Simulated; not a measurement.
# ScCu: one candidate of a structure search

Aim: relax a trial structure of ScCu and see where it ends.

Method: DFT PBE, scalar-relativistic, plane waves, PAW.

1 further run of the same task is left out (it didn't finish).

**1. Starting point**

Symmetry: F-43m, No. 216, cubic system. The conventional cell has a = 5.198 Å, b = 5.198 Å, c = 5.198 Å, α = 90.00°, β = 90.00°, γ = 90.00°. Around Sc (site symmetry -43m) lie 4 Cu at 2.25 Å. Cu (site symmetry -43m) is surrounded by 4 Sc at 2.25 Å.

As a file:

```xyz
2
Lattice="0.0000 2.5990 2.5990 2.5990 0.0000 2.5990 2.5990 2.5990 0.0000" Properties=species:S:1:pos:R:3 pbc="T T T"
Sc    0.0000    0.0000    0.0000
Cu    3.8985    3.8985    3.8985
```

The cell is invented: species swapped into a database cell of CdTe (F-43m, No. 216), with Sc on the Cd sites and Cu on the Te sites. The dimensions are guesses.

**2. Probe: one point on a coarse mesh**

Contents of input.yaml:

```yaml
crystal:
  lattice:
    - [0.0, 2.59897436, 2.59897436]
    - [2.59897436, 0.0, 2.59897436]
    - [2.59897436, 2.59897436, 0.0]
  atoms:
    - { symbol: Sc, position: [0.0, 0.0, 0.0] }
    - { symbol: Cu, position: [0.75, 0.75, 0.75] }
basis:
  ecutwfc: 420
kpoints:
  mp_grid: { grid: [6, 6, 6] }
hamiltonian:
  xc: pbe
scf:
  occupations: { method: gaussian, width: 0.1 }
  lower_state_search: "off"
output:
  forces: true
  stress: true
  eigenvalues: true
```

Started as:

```sh
> dft run input.yaml --threads 1 --pin off --max-ram 2560MiB --backend cpu --events-out ev --progress --plain --runs-dir out
```

Output (excerpt; [...] marks lines left out):

```text
Warning: RAYON_NUM_THREADS=1 ignored (pool sized by the plan → 1); use --threads N
[...]
Pseudopotentials: kind: paw
Pseudopotential: Sc, paw, valence charge 11, recommended cutoff 420 eV (normal), Sc.paw
Pseudopotential: Cu, paw, valence charge 19, recommended cutoff 420 eV (normal), Cu.paw
Functional definition: PBE
[...]
Crystal: 2 atoms, lattice volume = 35.110 Å³
Basis set: ecut = 420 eV, 701 PW (Γ), exchange–correlation on 50×50×50 points (8 copies of the dense FFT grid, shifted against one another)
Bands: 19, of which v1, the nominal top of the filled ones, is band 15 counted from 1 (14 counted from 0)
Symmetry: 24 space group operations
Space group: F-43m (ITA 216), of the structure as read, at distance tolerance 3.3e-5 Å
[...]
SCF converged after 7 iterations
Free energy (F): -8758.573574 eV
[...]
E sigma→0 (E₀):  -8758.570693 eV
Entropy (-TS):   -0.005761 eV (-2.881 meV/atom)
Fermi energy:    12.386958 eV
[...]
--- Forces (eV/Å), atoms counted from 1 ---
  atom   1  Sc     0.00000000     0.00000000    -0.00000000
  atom   2  Cu    -0.00000000     0.00000000     0.00000000
[...]
--- Stress (GPa, compression-positive) ---
       33.923038       0.000000       0.000000
        0.000000      33.923038      -0.000000
        0.000000      -0.000000      33.923038
  P = ⅓ Tr σ = 33.9230 GPa (339.230 kbar)
--- Band table (eV; the first three rows and the last of 16) ---
  k-point 0: bands = ["-101.9382", "-59.3134", "-59.3134", "-59.3134", "-36.9071", "-15.6122", "-15.6122", "-15.6122", "5.6438", "7.6248", "7.6248", "7.8602", "7.8602", "7.8602", "12.8502", "12.8502", "12.8502", "15.2550", "15.2550"]
[...]
```

Wall time 0.97 s (1 thread of AMD EPYC 7R43 (Zen 3), shared host); peak memory 0.35 GiB.

Read-out: pressure 33.9 GPa, largest force 0.00 eV/Å, gap on this mesh none (metal). A guess like this is first relaxed loosely on the coarse mesh.

[end of part 1 of 3]
